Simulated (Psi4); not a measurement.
# revPBE/def2-TZVP (core potential) run of SnS (SMILES [S][Sn])

What is the vertical singlet–triplet gap of SnS at revPBE/def2-TZVP (core potential)? 

The results are computed with Psi4 1.11.

28 further runs of the same task are left out: 25 that didn't finish, 3 set aside as unsound or not needed.

## (1) The molecule

SnS: 2 atoms, total charge 0, spin state singlet. As SMILES, `[S][Sn]`. The bond length is the measured one.

Bond lengths: S1–Sn2 2.209 Å.

## (2) A single-point energy at revPBE/def2-TZVP (core potential)

File job.json:

```json
{
 "schema_name": "qcschema_input",
 "schema_version": 1,
 "molecule": {
  "schema_name": "qcschema_molecule",
  "schema_version": 2,
  "symbols": ["S", "Sn"],
  "geometry": [0.0, 0.0, 0.0, 0.0, 0.0, 4.17445414],
  "molecular_charge": 0,
  "molecular_multiplicity": 1,
  "fix_symmetry": "c1",
  "fix_com": true,
  "fix_orientation": true
 },
 "driver": "energy",
 "model": {
  "method": "revpbe",
  "basis": "def2-TZVP"
 },
 "keywords": {
  "reference": "rks",
  "puream": true,
  "e_convergence": 1e-09,
  "d_convergence": 1e-08,
  "scf_type": "pk",
  "dft_radial_points": 99,
  "dft_spherical_points": 590
 }
}
```

The run is started by

```sh
$ psi4 --qcschema job.json -n 1 --memory 1600MB
```

stdout:

```text
[...]
    !!!  WARNING: ECP capability is in beta. Please check occupations closely.  !!!
[...]
  Running in c1 symmetry.
[...]
  Nuclear repulsion =   84.322401970380739
[...]
  Multiplicity = 1
[...]
  Nalpha       = 19
  Nbeta        = 19
[...]
    Number of basis functions: 87
[...]
 WARNING: Atomic UHF is not converging! Try casting from a smaller basis or call Rob at CCMST.
   -------------------------
[...]
   @RKS iter   1:  -612.24777318205440   -8.39786e-01   9.42507e-03 ADIIS/DIIS
[...]
   @RKS iter  12:  -612.53064296267632   -1.34150e-11   3.75407e-09 DIIS
[...]
    Orbital Energies [Eh]
    ---------------------
    Doubly Occupied:
       1A    -88.036519     2A     -7.650543     3A     -5.662321
       4A     -5.662321     5A     -5.662293     6A     -4.911317
       7A     -3.294438     8A     -3.294438     9A     -3.284117
      10A     -0.956399    11A     -0.956398    12A     -0.952354
      13A     -0.948463    14A     -0.948463    15A     -0.603587
      16A     -0.391722    17A     -0.232676    18A     -0.230101
      19A     -0.230101
[...]
  @RKS Final Energy:  -612.53064296267632
   => Energetics <=
    Nuclear Repulsion Energy =             84.3224019703807386
    One-Electron Energy =               -1094.9986296891220263
    Two-Electron Energy =                 441.8534440871941911
    DFT Exchange-Correlation Energy =     -43.7078593311293133
    Empirical Dispersion Energy =           0.0000000000000000
    VV10 Nonlocal Energy =                  0.0000000000000000
    Total Energy =                       -612.5306429626763247
[...]
 Multipole Moments:
 ------------------------------------------------------------------------------------
     Multipole            Electronic (a.u.)      Nuclear  (a.u.)        Total (a.u.)
 ------------------------------------------------------------------------------------
 L = 1.  Multiply by 2.5417464519 to convert [e a0] to [Debye]
 Dipole X            :          0.0000000            0.0000000            0.0000000
 Dipole Y            :         -0.0000000            0.0000000           -0.0000000
 Dipole Z            :        -90.6060459           91.8379911            1.2319452
 Magnitude           :                                                    1.2319452
[...]
```

The result, in JSON:

```text
{
 "driver": "energy",
 "model": {
  "method": "revpbe",
  "basis": "def2-TZVP"
 },
 "success": true,
 "return_result": -612.5306429626763,
 "properties": {
  "calcinfo_nbasis": 87,
  "calcinfo_nmo": 87,
  "calcinfo_nalpha": 19,
  "calcinfo_nbeta": 19,
  "calcinfo_natom": 2,
  "nuclear_repulsion_energy": 84.32240197038074,
  "return_energy": -612.5306429626763,
  "scf_one_electron_energy": -1094.998629689122,
  "scf_two_electron_energy": 441.8534440871942,
  "scf_xc_energy": -43.70785933112931,
  "scf_dipole_moment": [1.936534384114752e-09, -3.228445982193125e-08, 1.2319451774856276],
  "scf_total_energy": -612.5306429626763,
  "scf_iterations": 12
 }
}
```

It took 4.8 s on 1 thread of Intel Xeon 6975P-C (Granite Rapids), shared host; peak memory 0.56 GiB.

## (3) The triplet: energy and gradient at U-revPBE/def2-TZVP (core potential)

File calc.dat:

```
memory 1600 MB

molecule geom {
  0 3
  S      0.000000     0.000000     0.000000
  Sn     0.000000     0.000000     2.209026
  symmetry c1
}

set {
  basis                def2-TZVP
  reference            uks
  puream               true
  e_convergence        1e-09
  d_convergence        1e-08
  scf_type             pk
  dft_radial_points    99
  dft_spherical_points 590
  maxiter              200
}

E, wfn = gradient('revpbe', return_wfn=True)
oeprop(wfn, 'MAYER_INDICES', 'DIPOLE', 'LOWDIN_CHARGES', title='REVPBE')
```

The run is started by

```sh
$ psi4 -i calc.dat -o calc.out -n 1
```

calc.out:

```text
[...]
    !!!  WARNING: ECP capability is in beta. Please check occupations closely.  !!!
[...]
  Running in c1 symmetry.
[...]
  Nuclear repulsion =   84.322401889267027
[...]
  Multiplicity = 3
[...]
  Nalpha       = 20
  Nbeta        = 18
[...]
    Number of basis functions: 87
[...]
 WARNING: Atomic UHF is not converging! Try casting from a smaller basis or call Rob at CCMST.
   -------------------------
[...]
   @UKS iter   1:  -612.11161045465428   -8.20312e-01   9.47444e-03 ADIIS/DIIS
[...]
   @UKS iter  20:  -612.42658943205925   -2.50111e-12   2.37569e-09 DIIS
[...]
   @S^2 Observed:                2.007231949E+00
[...]
    Orbital Energies [Eh]
    ---------------------
    Alpha Occupied:
       1A    -88.088616     2A     -7.703428     3A     -5.725447
       4A     -5.712167     5A     -5.710801     6A     -4.894018
       7A     -3.278961     8A     -3.271207     9A     -3.271077
      10A     -0.943424    11A     -0.937318    12A     -0.936949
      13A     -0.934726    14A     -0.932105    15A     -0.663345
      16A     -0.407563    17A     -0.306387    18A     -0.268887
      19A     -0.251602    20A     -0.132945
    Alpha Virtual:
      21A     -0.116267    22A     -0.015788    23A      0.071250
      24A      0.077466    25A      0.095294    26A      0.116113
[...]
  @UKS Final Energy:  -612.42658943205925
   => Energetics <=
    Nuclear Repulsion Energy =             84.3224018892670273
    One-Electron Energy =               -1094.4243196820302728
    Two-Electron Energy =                 441.4064634541030046
    DFT Exchange-Correlation Energy =     -43.7311350933989615
    Empirical Dispersion Energy =           0.0000000000000000
    VV10 Nonlocal Energy =                  0.0000000000000000
    Total Energy =                       -612.4265894320592452
[...]
  -Total Gradient:
     Atom            X                  Y                   Z
    ------   -----------------  -----------------  -----------------
       1        0.000000001379    -0.000000000182     0.092558158563
       2       -0.000000001379     0.000000000181    -0.092555864028
[...]
 Multipole Moments:
 ------------------------------------------------------------------------------------
     Multipole            Electronic (a.u.)      Nuclear  (a.u.)        Total (a.u.)
 ------------------------------------------------------------------------------------
 L = 1.  Multiply by 2.5417464519 to convert [e a0] to [Debye]
 Dipole X            :         -0.0000007            0.0000000           -0.0000007
 Dipole Y            :         -0.0000000            0.0000000           -0.0000000
 Dipole Z            :         33.5331736          -33.3971580            0.1360155
 Magnitude           :                                                    0.1360155
[...]
```

Run time: 12 s. Hardware: 1 thread of Intel Xeon 6975P-C (Granite Rapids), shared host; peak memory 0.57 GiB.

## (4) Outcome

At revPBE/def2-TZVP (core potential):

```
                                        quantity          value
                           singlet: total energy  -612.53064 Eh
                          singlet: dipole moment         3.13 D
                            singlet: HOMO energy       -6.26 eV
                            singlet: LUMO energy       -3.06 eV
                          singlet: HOMO–LUMO gap        3.20 eV
                           triplet: total energy  -612.42659 Eh
                          triplet: dipole moment         0.35 D
     triplet: HOMO energy (highest over α and β)       -3.62 eV
                                   triplet: ⟨S²⟩          2.007
               triplet: largest force on an atom     4.760 eV/Å
vertical energy of the triplet above the singlet       2.831 eV
```

At this shape the triplet lies 2.83 eV (65 kcal/mol) above the singlet.
